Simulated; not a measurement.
# Sc3PN2: what a guessed cell relaxes into, part 2 of 3

Where does this trial cell of Sc3PN2 go when cell and atoms are let free?

DFT PBE, scalar-relativistic, plane waves, PAW.

**4. Rough relaxation on the coarse mesh**

input.yaml

```yaml
crystal:
  lattice:
    - [2.37099008, -5.09749547, 0.0]
    - [2.37099008, 5.09749547, 0.0]
    - [0.0, 0.0, 3.7211712]
  atoms:
    - { symbol: Sc, position: [0.5, 0.5, 0.0] }
    - { symbol: Sc, position: [0.14310001, 0.85689999, 0.5] }
    - { symbol: Sc, position: [0.85689999, 0.14310001, 0.5] }
    - { symbol: P, position: [0.0, 0.0, 0.0] }
    - { symbol: "N", position: [0.3405, 0.6595, 0.5] }
    - { symbol: "N", position: [0.6595, 0.3405, 0.5] }
basis:
  ecutwfc: 420
kpoints:
  mp_grid: { grid: [4, 4, 6] }
hamiltonian:
  xc: pbe
scf:
  occupations: { method: gaussian, width: 0.1 }
  lower_state_search: "off"
output:
  forces: true
  stress: true
  eigenvalues: true
relax:
  adjacent_minimum: "off"
  f_tol: 0.04
  max_steps: 70
  cell: { stress_tol: 0.4 }
```

Started as:

```bash
dft run input.yaml --threads 1 --pin off --max-ram 2560MiB --backend cpu --events-out ev --progress --plain --runs-dir out
```

What it wrote:

```text
Warning: RAYON_NUM_THREADS=1 ignored (pool sized by the plan → 1); use --threads N
Engine: dft, x86_64-unknown-linux-gnu
Pseudopotentials: kind: paw
Pseudopotential: Sc, paw, valence charge 11, recommended cutoff 420 eV (normal), Sc.paw
Pseudopotential: P, paw, valence charge 5, recommended cutoff 420 eV (normal), P.paw
Pseudopotential: N, paw, valence charge 5, recommended cutoff 420 eV (normal), N.paw
Functional definition: PBE
  parameter kappa = 0.804
  parameter beta = 0.06672455060314922
  exchange = pbe_x(kappa = kappa, mu = beta*pi^2/3)
  correlation = pbe_c(beta = beta)
Crystal: 6 atoms, lattice volume = 89.949 Å³
Basis set: ecut = 420 eV, 1747 PW (Γ), exchange–correlation on 80×80×50 points (8 copies of the dense FFT grid, shifted against one another)
Bands: 30, of which v1, the nominal top of the filled ones, is band 24 counted from 1 (23 counted from 0)
Symmetry: 8 space group operations
Space group: Cmmm (ITA 65), of the structure as read, at distance tolerance 4.5e-5 Å
k-points: 28 of 96
Non-local potential: Sc, projectors of the file, l = 0: 3, l = 1: 2, l = 2: 3, l = 3: 1
Non-local potential: P, projectors of the file, l = 0: 2, l = 1: 2, l = 2: 2
Non-local potential: N, projectors of the file, l = 0: 2, l = 1: 2, l = 2: 1
PAW form: soft (Blöchl's): semilocal exchange-correlation on the pseudo side does not see the compensation charge
PAW one-centre angular grid: Sc, 590 points (default); XC on 64 Gauss nodes
PAW one-centre angular grid: P, 110 points (default); XC on 64 Gauss nodes
PAW one-centre angular grid: N, 110 points (default); XC on 64 Gauss nodes
Initial density: superposition of atomic densities (neutral atoms: chi_scale 0, normalization atom), corrected by the library's trained network
Initial wavefunctions: pseudopotential atomic-orbital guess
Functional: x = pbe(κ = 0.804, μ = 0.2195149727645171), c = pbe(β = 0.06672455060314922)
SCF iter   1: F=—  HF=-7937.448983 eV  |F-HF|=—  |Δ(HF+E_count)|=         —  Δρ=3.20e-3  dr2=7.21e-3  ethr=1.77e-3  ⟨swp⟩=5.8  Hψ=3751  notcnv=0
preconditioner: auto → Kerker (q_TF=auto, 2.457 Å⁻¹)  [metal: Δε(μ)=0.031 eV  Ē_g=7.187 eV  σ=0.100 eV  W_gap=0.17  n_scr=24 (ndim 8)  ℏωp=19.2 eV  f_vac=0.003  D(μ)=0.63/eV (n_scr^D=0)]
SCF iter   2: F=—  HF=-7937.447813 eV  |F-HF|=—  |Δ(HF+E_count)|=   1.17e-3  Δρ=1.78e-3  dr2=2.30e-3  ethr=1.50e-5  ⟨swp⟩=2.0  Hψ=1267  notcnv=0
SCF iter   3: F=—  HF=-7937.448102 eV  |F-HF|=—  |Δ(HF+E_count)|=   2.90e-4  Δρ=1.10e-3  dr2=1.69e-3  ethr=4.79e-6  ⟨swp⟩=2.0  Hψ=1134  notcnv=0
SCF iter   4: F=—  HF=-7937.447895 eV  |F-HF|=—  |Δ(HF+E_count)|=   2.08e-4  Δρ=2.48e-4  dr2=8.77e-5  ethr=3.53e-6  ⟨swp⟩=2.0  Hψ=980  notcnv=0
SCF iter   5: F=—  HF=-7937.447918 eV  |F-HF|=—  |Δ(HF+E_count)|=   2.36e-5  Δρ=8.56e-5  dr2=5.49e-6  ethr=1.83e-7  ⟨swp⟩=2.2  Hψ=1163  notcnv=0
SCF iter   6: F=—  HF=-7937.447922 eV  |F-HF|=—  |Δ(HF+E_count)|=   3.96e-6  Δρ=2.21e-5  dr2=6.66e-7  ethr=1.14e-8  ⟨swp⟩=2.6  Hψ=1288  notcnv=0
SCF iter   7: F=—  HF=-7937.447923 eV  |F-HF|=—  |Δ(HF+E_count)|=   4.33e-7  Δρ=7.70e-6  dr2=1.42e-7  ethr=1.39e-9  ⟨swp⟩=2.0  Hψ=1072  notcnv=0
SCF iter   8: F=-7937.447923 eV  HF=-7937.447923 eV  |F-HF|=1.34e-8  |Δ(HF+E_count)|=   1.97e-8  Δρ=3.30e-6  dr2=3.16e-8  ethr=2.08e-10  ⟨swp⟩=9.5  Hψ=3393  notcnv=0
SCF 1 converged in 8 iterations: F = -7937.447923 eV  dr2 = 3.16e-8
relax step   1: F+E_penalty+E_count = -7937.44792273 eV  Δ(F+E_penalty+E_count) = +0.000e0 eV  max|allowed force component| = 4.638e0 eV/Å  Δτ_max = 0.0000 Å  P = +11.722 GPa  Ω = 89.949 Å³  (8 SCF iters, dr2 threshold 1.00e-7 eV, accepted)
Crystal: 6 atoms, lattice volume = 92.944 Å³
Basis set: ecut = 420 eV, 1825 PW (Γ), exchange–correlation on 80×80×50 points (8 copies of the dense FFT grid, shifted against one another)
Initial density: handed on by an earlier stage of this run
Initial wavefunctions: those handed on with the density
iter 1 solved again at ethr=2.21e-3 eV; its pass at ethr=3.10e-3 eV (dr2=1.06e0 eV) is discarded
SCF iter   1: F=—  HF=-7938.933832 eV  |F-HF|=—  |Δ(HF+E_count)|=         —  Δρ=2.89e-2  dr2=1.06e0  ethr=2.21e-3  ⟨swp⟩=1.1  Hψ=5599  notcnv=0
preconditioner: auto → Kerker (q_TF=auto, 2.444 Å⁻¹)  [metal: Δε(μ)=0.109 eV  Ē_g=7.265 eV  σ=0.100 eV  W_gap=0.49  n_scr=26 (ndim 8)  ℏωp=18.9 eV  f_vac=0.000  D(μ)=0.58/eV (n_scr^D=0)]
SCF iter   2: F=—  HF=-7938.759299 eV  |F-HF|=—  |Δ(HF+E_count)|=   1.75e-1  Δρ=1.31e-2  dr2=1.96e-1  ethr=2.21e-3  ⟨swp⟩=2.2  Hψ=1318  notcnv=0
SCF iter   3: F=—  HF=-7938.726183 eV  |F-HF|=—  |Δ(HF+E_count)|=   3.31e-2  Δρ=6.15e-3  dr2=7.33e-2  ethr=4.08e-4  ⟨swp⟩=2.1  Hψ=1302  notcnv=0  defer=31
SCF iter   4: F=—  HF=-7938.708179 eV  |F-HF|=—  |Δ(HF+E_count)|=   1.80e-2  Δρ=1.75e-3  dr2=6.05e-3  ethr=1.53e-4  ⟨swp⟩=2.0  Hψ=1100  notcnv=0  defer=31
SCF iter   5: F=—  HF=-7938.706341 eV  |F-HF|=—  |Δ(HF+E_count)|=   1.84e-3  Δρ=5.89e-4  dr2=5.80e-4  ethr=1.26e-5  ⟨swp⟩=2.0  Hψ=1127  notcnv=0  defer=31
SCF iter   6: F=—  HF=-7938.706372 eV  |F-HF|=—  |Δ(HF+E_count)|=   3.03e-5  Δρ=1.81e-4  dr2=6.73e-5  ethr=1.21e-6  ⟨swp⟩=2.1  Hψ=1103  notcnv=0  defer=33
SCF iter   7: F=—  HF=-7938.706377 eV  |F-HF|=—  |Δ(HF+E_count)|=   5.53e-6  Δρ=6.46e-5  dr2=7.95e-6  ethr=1.40e-7  ⟨swp⟩=2.0  Hψ=1035  notcnv=0  defer=33
SCF iter   8: F=—  HF=-7938.706378 eV  |F-HF|=—  |Δ(HF+E_count)|=   1.27e-6  Δρ=2.86e-5  dr2=1.45e-6  ethr=1.66e-8  ⟨swp⟩=2.8  Hψ=1455  notcnv=0  defer=33
SCF iter   9: F=-7938.706379 eV  HF=-7938.706379 eV  |F-HF|=8.46e-9  |Δ(HF+E_count)|=   2.15e-8  Δρ=9.34e-6  dr2=8.49e-8  ethr=1.25e-9  ⟨swp⟩=10.5  Hψ=3765  notcnv=0
SCF 2 converged in 9 iterations: F = -7938.706379 eV  dr2 = 8.49e-8
relax step   2: F+E_penalty+E_count = -7938.70637851 eV  Δ(F+E_penalty+E_count) = -1.258e0 eV  max|allowed force component| = 2.860e-1 eV/Å  Δτ_max = 0.1997 Å  P = +4.020 GPa  Ω = 92.944 Å³  energy of the carried Pulay correction = -4.122e-3 eV  (9 SCF iters, dr2 threshold 6.00e-7 eV, accepted)
Crystal: 6 atoms, lattice volume = 95.023 Å³
Basis set: ecut = 420 eV, 1861 PW (Γ), exchange–correlation on 80×80×50 points (8 copies of the dense FFT grid, shifted against one another)
iter 1 solved again at ethr=1.64e-5 eV; its pass at ethr=3.10e-3 eV (dr2=7.89e-3 eV) is discarded
SCF iter   1: F=—  HF=-7938.764995 eV  |F-HF|=—  |Δ(HF+E_count)|=         —  Δρ=2.65e-3  dr2=8.05e-3  ethr=1.64e-5  ⟨swp⟩=1.9  Hψ=4884  notcnv=0
preconditioner: auto → Resta (q_TF=auto, 2.435 Å⁻¹)  ε∞=8.0  [insulator: Δε(μ)=0.123 eV  Ē_g=7.045 eV  σ=0.100 eV  W_gap=0.61  n_scr=26 (ndim 8)  ℏωp=18.7 eV  f_vac=0.000  D(μ)=0.60/eV (n_scr^D=0)  ε∞_Penn≈8.0]
SCF iter   2: F=—  HF=-7938.763317 eV  |F-HF|=—  |Δ(HF+E_count)|=   1.68e-3  Δρ=1.26e-3  dr2=2.49e-3  ethr=1.64e-5  ⟨swp⟩=2.0  Hψ=1176  notcnv=0
SCF iter   3: F=—  HF=-7938.762905 eV  |F-HF|=—  |Δ(HF+E_count)|=   4.12e-4  Δρ=7.52e-4  dr2=8.78e-4  ethr=5.18e-6  ⟨swp⟩=2.0  Hψ=1050  notcnv=0
SCF iter   4: F=—  HF=-7938.762742 eV  |F-HF|=—  |Δ(HF+E_count)|=   1.63e-4  Δρ=2.12e-4  dr2=7.67e-5  ethr=1.83e-6  ⟨swp⟩=2.0  Hψ=1175  notcnv=0
SCF iter   5: F=—  HF=-7938.762828 eV  |F-HF|=—  |Δ(HF+E_count)|=   8.63e-5  Δρ=6.99e-5  dr2=7.97e-6  ethr=1.60e-7  ⟨swp⟩=2.0  Hψ=1083  notcnv=0
SCF iter   6: F=—  HF=-7938.762830 eV  |F-HF|=—  |Δ(HF+E_count)|=   1.41e-6  Δρ=2.52e-5  dr2=7.88e-7  ethr=1.66e-8  ⟨swp⟩=2.1  Hψ=1143  notcnv=0
SCF iter   7: F=-7938.762830 eV  HF=-7938.762830 eV  |F-HF|=1.41e-8  |Δ(HF+E_count)|=   4.22e-7  Δρ=8.48e-6  dr2=9.74e-8  ethr=1.25e-9  ⟨swp⟩=7.4  Hψ=3534  notcnv=0
SCF 3 converged in 7 iterations: F = -7938.762830 eV  dr2 = 9.74e-8
relax step   3: F+E_penalty+E_count = -7938.76283028 eV  Δ(F+E_penalty+E_count) = -5.645e-2 eV  max|allowed force component| = 4.255e-1 eV/Å  Δτ_max = 0.0030 Å  P = +0.632 GPa  Ω = 95.023 Å³  energy of the carried Pulay correction = -6.906e-3 eV  (7 SCF iters, dr2 threshold 6.00e-7 eV, accepted)
Crystal: 6 atoms, lattice volume = 94.867 Å³
Basis set: ecut = 420 eV, 1853 PW (Γ), exchange–correlation on 80×80×50 points (8 copies of the dense FFT grid, shifted against one another)
iter 1 solved again at ethr=2.78e-5 eV; its pass at ethr=3.10e-3 eV (dr2=1.34e-2 eV) is discarded
SCF iter   1: F=—  HF=-7938.804512 eV  |F-HF|=—  |Δ(HF+E_count)|=         —  Δρ=3.61e-3  dr2=1.37e-2  ethr=2.78e-5  ⟨swp⟩=1.9  Hψ=5344  notcnv=0
preconditioner: auto → Kerker (q_TF=auto, 2.435 Å⁻¹)  [metal: Δε(μ)=0.045 eV  Ē_g=7.044 eV  σ=0.100 eV  W_gap=0.25  n_scr=26 (ndim 8)  ℏωp=18.7 eV  f_vac=0.000  D(μ)=0.77/eV (n_scr^D=2)]
SCF iter   2: F=—  HF=-7938.803354 eV  |F-HF|=—  |Δ(HF+E_count)|=   1.16e-3  Δρ=1.80e-3  dr2=3.52e-3  ethr=2.78e-5  ⟨swp⟩=2.0  Hψ=1027  notcnv=0
SCF iter   3: F=—  HF=-7938.803428 eV  |F-HF|=—  |Δ(HF+E_count)|=   7.41e-5  Δρ=9.00e-4  dr2=1.02e-3  ethr=7.32e-6  ⟨swp⟩=2.0  Hψ=1079  notcnv=0
SCF iter   4: F=—  HF=-7938.803379 eV  |F-HF|=—  |Δ(HF+E_count)|=   4.83e-5  Δρ=2.93e-4  dr2=1.74e-4  ethr=2.14e-6  ⟨swp⟩=2.0  Hψ=1124  notcnv=0
SCF iter   5: F=—  HF=-7938.803450 eV  |F-HF|=—  |Δ(HF+E_count)|=   7.06e-5  Δρ=1.17e-4  dr2=1.86e-5  ethr=3.62e-7  ⟨swp⟩=2.0  Hψ=1092  notcnv=0
SCF iter   6: F=—  HF=-7938.803449 eV  |F-HF|=—  |Δ(HF+E_count)|=   6.58e-7  Δρ=3.21e-5  dr2=1.51e-6  ethr=3.88e-8  ⟨swp⟩=2.0  Hψ=1179  notcnv=0
SCF iter   7: F=-7938.803450 eV  HF=-7938.803450 eV  |F-HF|=1.09e-8  |Δ(HF+E_count)|=   2.53e-7  Δρ=1.09e-5  dr2=2.13e-7  ethr=1.25e-9  ⟨swp⟩=8.0  Hψ=3585  notcnv=0
SCF 4 converged in 7 iterations: F = -7938.803450 eV  dr2 = 2.13e-7
relax step   4: F+E_penalty+E_count = -7938.80344963 eV  Δ(F+E_penalty+E_count) = -4.062e-2 eV  max|allowed force component| = 6.056e-2 eV/Å  Δτ_max = 0.0286 Å  P = +0.086 GPa  Ω = 94.867 Å³  energy of the carried Pulay correction = -6.700e-3 eV  (7 SCF iters, dr2 threshold 6.00e-7 eV, accepted)
Crystal: 6 atoms, lattice volume = 95.036 Å³
iter 1 solved again at ethr=8.32e-7 eV; its pass at ethr=3.10e-3 eV (dr2=4.00e-4 eV) is discarded
SCF iter   1: F=—  HF=-7938.804078 eV  |F-HF|=—  |Δ(HF+E_count)|=         —  Δρ=5.94e-4  dr2=3.55e-4  ethr=8.32e-7  ⟨swp⟩=2.9  Hψ=4733  notcnv=0
preconditioner: auto → Kerker (q_TF=auto, 2.435 Å⁻¹)  [metal: Δε(μ)=0.051 eV  Ē_g=7.059 eV  σ=0.100 eV  W_gap=0.28  n_scr=26 (ndim 8)  ℏωp=18.7 eV  f_vac=0.000  D(μ)=0.75/eV (n_scr^D=2)]
SCF iter   2: F=—  HF=-7938.804116 eV  |F-HF|=—  |Δ(HF+E_count)|=   3.78e-5  Δρ=2.88e-4  dr2=7.08e-5  ethr=7.40e-7  ⟨swp⟩=2.0  Hψ=1070  notcnv=0
SCF iter   3: F=—  HF=-7938.804111 eV  |F-HF|=—  |Δ(HF+E_count)|=   4.44e-6  Δρ=1.47e-4  dr2=2.86e-5  ethr=1.48e-7  ⟨swp⟩=2.0  Hψ=1128  notcnv=0
SCF iter   4: F=—  HF=-7938.804109 eV  |F-HF|=—  |Δ(HF+E_count)|=   2.78e-6  Δρ=3.76e-5  dr2=1.93e-6  ethr=5.97e-8  ⟨swp⟩=2.0  Hψ=1119  notcnv=0
SCF iter   5: F=-7938.804108 eV  HF=-7938.804108 eV  |F-HF|=1.01e-7  |Δ(HF+E_count)|=   9.53e-8  Δρ=1.44e-5  dr2=2.74e-7  ethr=1.10e-9  ⟨swp⟩=8.0  Hψ=3682  notcnv=0
SCF 5 converged in 5 iterations: F = -7938.804108 eV  dr2 = 2.74e-7
relax step   5: F+E_penalty+E_count = -7938.80410832 eV  Δ(F+E_penalty+E_count) = -6.587e-4 eV  max|allowed force component| = 2.090e-2 eV/Å  Δτ_max = 0.0051 Å  P = +0.006 GPa  Ω = 95.036 Å³  energy of the carried Pulay correction = -6.923e-3 eV  (5 SCF iters, dr2 threshold 5.27e-7 eV, accepted)
Initial wavefunctions: pseudopotential atomic-orbital guess (no wavefunctions were taken with the density)
iter 1 solved again at ethr=6.43e-8 eV; its pass at ethr=3.10e-3 eV (dr2=3.09e-5 eV) is discarded
SCF iter   1: F=—  HF=-7938.815710 eV  |F-HF|=—  |Δ(HF+E_count)|=         —  Δρ=3.58e-4  dr2=2.01e-5  ethr=6.43e-8  ⟨swp⟩=4.2  Hψ=5970  notcnv=0
preconditioner: auto → Kerker (q_TF=auto, 2.435 Å⁻¹)  [metal: Δε(μ)=0.050 eV  Ē_g=7.059 eV  σ=0.100 eV  W_gap=0.27  n_scr=26 (ndim 8)  ℏωp=18.7 eV  f_vac=0.000  D(μ)=0.75/eV (n_scr^D=2)]
SCF iter   2: F=—  HF=-7938.815835 eV  |F-HF|=—  |Δ(HF+E_count)|=   1.25e-4  Δρ=1.84e-4  dr2=7.20e-6  ethr=4.19e-8  ⟨swp⟩=2.0  Hψ=1176  notcnv=0
SCF iter   3: F=—  HF=-7938.815847 eV  |F-HF|=—  |Δ(HF+E_count)|=   1.25e-5  Δρ=8.80e-5  dr2=8.92e-7  ethr=1.50e-8  ⟨swp⟩=2.0  Hψ=1049  notcnv=0
SCF iter   4: F=—  HF=-7938.815849 eV  |F-HF|=—  |Δ(HF+E_count)|=   1.30e-6  Δρ=6.65e-6  dr2=2.00e-8  ethr=1.86e-9  ⟨swp⟩=2.0  Hψ=1190  notcnv=0
SCF iter   5: F=-7938.815849 eV  HF=-7938.815849 eV  |F-HF|=1.03e-10  |Δ(HF+E_count)|=   1.97e-8  Δρ=1.37e-6  dr2=3.46e-9  ethr=8.00e-12  ⟨swp⟩=7.0  Hψ=3279  notcnv=0
SCF 6 converged in 5 iterations: F = -7938.815849 eV  dr2 = 3.46e-9
relax step   6: F+E_penalty+E_count = -7938.81584872 eV  Δ(F+E_penalty+E_count) = -1.174e-2 eV  max|allowed force component| = 2.180e-2 eV/Å  Δτ_max = 0.0000 Å  P = +0.163 GPa  Ω = 95.036 Å³  stress off target by 3.06e-1 GPa  SCF on the basis re-selected at this cell (its energy is not comparable with the rows above)  (5 SCF iters)
basis re-selected at this cell: Δ(F+E_penalty+E_count) = -1.174e-2 eV, ΔP = +0.157 GPa vs the last step (what re-selecting the basis moved, of the pressure what is left beyond the Pulay correction that the steps carried, after the strain that the cell walked since its last selection, with what the two solves' SCF thresholds leave and, on support functions, any second-order correction that the steps lacked; it is no measure of the basis error at this ecutwfc). This SCF's stress stands 3.06e-1 GPa from its target on what of the cell is left free (relax.cell.stress_tol is 4.00e-1 GPa) and its largest allowed force component is 2.18e-2 eV/Å (relax.f_tol is 4.00e-2 eV/Å): within both
SCF converged after 5 iterations
Free energy (F): -7938.815849 eV
Harris-Foulkes:  -7938.815849 eV  (|F-HF|=1.03e-10)
Internal energy: -7938.812095 eV  (E = F + TS)
E sigma→0 (E₀):  -7938.813972 eV
Entropy (-TS):   -0.003754 eV (-0.626 meV/atom)
Fermi energy:    9.462216 eV
--- Per-component energies (eV) ---
  E_band       = -440.797949
  E_kinetic    = 1117.092730
  E_local      = -2949.964045  (includes V_loc(G=0)·N_el)
  E_nonlocal   = 368.474383
  E_hartree    = 1010.300544
  E_xc         = -499.451724
  E_vxc        = -607.203401  (∫ρ·V_xc dr)
  E_paw        = -3687.596185  (= ΣΔE_a)
  E_vpaw       = -389.800528  (= ΣTr[D̂ρ^β])
  E_aug_tail   = 0.000217  (compensation charges beyond the density's cutoff)
  E_ewald      = -3297.668015
  E_smearing   = -0.003754  (= −TS)
  E_closure    = 0.000000  (closes the sum)
  Σ components = -7938.815849   (vs F -7938.815849, Δ=0.00e0)
--- Forces (eV/Å), atoms counted from 1 ---
  atom   1  Sc     0.00000000     0.00000000     0.00000000
  atom   2  Sc     0.00000000    -0.02179967    -0.00000000
  atom   3  Sc    -0.00000000     0.02179967     0.00000000
  atom   4  P     -0.00000000     0.00000000     0.00000000
  atom   5  N     -0.00000000     0.01869415     0.00000000
  atom   6  N      0.00000000    -0.01869415    -0.00000000
  max |Σ_I F_I| component: 4.89e-29 eV/Å
--- Stress (GPa, compression-positive) ---
        0.305977      -0.000000       0.000000
       -0.000000       0.161422       0.000000
        0.000000       0.000000       0.023061
  P = ⅓ Tr σ = 0.1635 GPa (1.635 kbar)
--- Band table (eV; the first three rows and the last of 28) ---
  k-point 0: bands = ["-39.3835", "-39.2501", "-39.1973", "-18.1685", "-18.0381", "-18.0261", "-17.9780", "-17.9709", "-17.9662", "-17.8672", "-17.7662", "-17.7078", "-3.4387", "-2.6144", "-0.5522", "6.4764", "6.4800", "6.6448", "7.2138", "7.7658", "8.0477", "8.4631", "8.6153", "9.1212", "9.8815", "10.8292", "11.3983", "11.8025", "11.9873", "12.6586"]
  k-point 1: bands = ["-39.3819", "-39.2491", "-39.1960", "-18.1640", "-18.0583", "-18.0301", "-17.9851", "-17.9692", "-17.9642", "-17.8888", "-17.7676", "-17.7091", "-3.3181", "-2.6274", "-0.5048", "6.5432", "6.5946", "6.8314", "7.3284", "7.4709", "7.6187", "7.6664", "8.7475", "9.4499", "10.0592", "10.6104", "11.5918", "11.7009", "11.9462", "12.5467"]
  k-point 2: bands = ["-39.3787", "-39.2472", "-39.1936", "-18.1549", "-18.0983", "-18.0558", "-17.9809", "-17.9741", "-17.9600", "-17.9236", "-17.7711", "-17.7119", "-3.0606", "-2.6538", "-0.4142", "6.5210", "6.5668", "6.7172", "6.9250", "7.2829", "7.6304", "7.7807", "8.6265", "8.8467", "9.8795", "11.3686", "11.7559", "11.9046", "12.1115", "12.7455"]
  k-point 27: bands = ["-39.3771", "-39.2419", "-39.1968", "-18.1503", "-18.1265", "-18.0693", "-17.9967", "-17.9691", "-17.9637", "-17.8911", "-17.8035", "-17.7074", "-2.8773", "-2.6590", "-0.3869", "5.3084", "6.2527", "7.1668", "7.2958", "7.7736", "7.7959", "7.8679", "8.3616", "8.8954", "9.8024", "10.3684", "12.0973", "12.7089", "12.7089", "13.0721"]
--- Relaxed structure (5 steps of the walk, 5 accepted, 1 SCFs on fresh bases) ---
  F+E_penalty+E_count = -7938.81584872 eV   max|allowed force component| = 2.180e-2 eV/Å   (the final SCF, on the basis selected at the relaxed cell)
  cell:  # Å, volume = 95.0357 Å³
    - [2.424703727645555, -5.352119669577615, 2.2256119870476365e-34]
    - [2.424703727645555, 5.352119669577615, -2.8213946359232568e-33]
    - [-1.6395024699744615e-33, -1.111043732412552e-33, 3.661612998555287]
  atoms:
    - { symbol: Sc, position: [0.49999999999999994, 0.49999999999999994, -1.078250323663393e-36] }
    - { symbol: Sc, position: [0.16446055671127702, 0.8355394432887226, 0.5] }
    - { symbol: Sc, position: [0.8355394432887226, 0.16446055671127702, 0.5] }
    - { symbol: P, position: [4.1120668227658673e-19, -4.11206682276593e-19, -1.078250323663351e-36] }
    - { symbol: N, position: [0.35273289279588704, 0.6472671072041128, 0.5] }
    - { symbol: N, position: [0.6472671072041128, 0.35273289279588704, 0.5] }
```

Wall time 55 s (1 thread of Intel Xeon at 2.70GHz, shared host); peak memory 0.42 GiB.

The steps of the relaxation:

| step | energy from step 1 (eV/cell) | largest force component (eV/Å) | pressure (GPa) | volume (Å³) |
| --- | --- | --- | --- | --- |
| 1 | 0.0000 | 4.6379 | 11.72 | 89.95 |
| 2 | -1.2585 | 0.2860 | 4.02 | 92.94 |
| 3 | -1.3149 | 0.4255 | 0.63 | 95.02 |
| 4 | -1.3555 | 0.0606 | 0.09 | 94.87 |
| 5 | -1.3562 | 0.0209 | 0.01 | 95.04 |
| 6 | -1.3679 | 0.0218 | 0.16 | 95.04 |

Step 1 is the start. Step 6 repeats the geometry before it on a plane-wave basis chosen anew for that cell, so its energy need not be comparable with the rows above.

Lengths and angles in the start's conventional setting:

|  | before | after | change |
| --- | --- | --- | --- |
| a (Å) | 4.742 | 4.849 | +2.3 % |
| b (Å) | 10.195 | 10.704 | +5.0 % |
| c (Å) | 3.721 | 3.662 | -1.6 % |
| volume (Å³/atom) | 14.99 | 15.84 | +5.7 % |
| shortest distance (Å) | 2.012 | 2.015 | +0.1 % |
| space group (0.01 Å) | Cmmm | Cmmm | same |

Forces and stress were held to the start's 8 operations: a distortion of lower symmetry was not tested.

**5. Spin check on a coarse mesh**

input.yaml

```yaml
crystal:
  lattice:
    - [2.4247037276, -5.3521196696, 0.0]
    - [2.4247037276, 5.3521196696, 0.0]
    - [0.0, 0.0, 3.6616129986]
  atoms:
    - { symbol: Sc, position: [0.5, 0.5, 0.0] }
    - { symbol: Sc, position: [0.1644605567, 0.8355394433, 0.5] }
    - { symbol: Sc, position: [0.8355394433, 0.1644605567, 0.5] }
    - { symbol: P, position: [0.0, 0.0, 0.0] }
    - { symbol: "N", position: [0.3527328928, 0.6472671072, 0.5], spin: 1.0 }
    - { symbol: "N", position: [0.6472671072, 0.3527328928, 0.5], spin: 1.0 }
basis:
  ecutwfc: 420
kpoints:
  mp_grid: { grid: [4, 4, 6] }
hamiltonian:
  xc: pbe
scf:
  occupations: { method: gaussian, width: 0.1 }
  lower_state_search: "off"
output:
  forces: true
  stress: true
  eigenvalues: true
  populations: true
magnetization:
  spin_polarized: true
```

Started as:

```bash
dft run input.yaml --threads 1 --pin off --max-ram 2560MiB --backend cpu --events-out ev --progress --plain --runs-dir out
```

What it wrote, cut to the lines that bear on the results:

```text
[...]
SCF converged after 16 iterations
Magnetization: -0.0000 μB (24.0000 up, 24.0000 down)
Absolute magnetization: 0.0000 μB (∫|ρ↑−ρ↓|, with the PAW one-centre terms)
Spin contamination: 0.0000 ħ² per cell (⟨S²⟩ above its minimum at these occupations)
[...]
        0.000000       0.161394       0.000000
        0.000000       0.000000       0.023168
  P = ⅓ Tr σ = 0.1635 GPa (1.635 kbar)
--- Band table (eV; the first three rows and the last of 56) ---
[...]
--- Löwdin populations: 6 sites ---
  site symbol       q [e]    m [muB]
     0     Sc     10.1516     0.0000
     1     Sc     10.1689     0.0000
     2     Sc     10.1689     0.0000
     3      P      5.5964    -0.0000
     4      N      5.8610    -0.0000
     5      N      5.8610    -0.0000
  spilling = 0.004001 (of n_electrons = 48.000000)
```

It took 26 s on 1 thread of Intel Xeon at 2.70GHz, shared host; peak memory 0.46 GiB.

Per atom:

| atom | Löwdin electrons |
| --- | --- |
| Sc1 | 10.15 |
| Sc2 | 10.17 |
| Sc3 | 10.17 |
| P4 | 5.60 |
| N5 | 5.86 |
| N6 | 5.86 |

The Löwdin counts miss 0.19 of the 48 electrons, which the atomic orbitals do not span, so they are no charges.

The same cell is solved with trial moments on N. The largest site moment that stays is 0.00 μB and the cell's total 0.00 μB. The workflow keeps spin only above 0.25 μB on a site, so the next run goes without spin.

(Continued in part 3 of 3.)
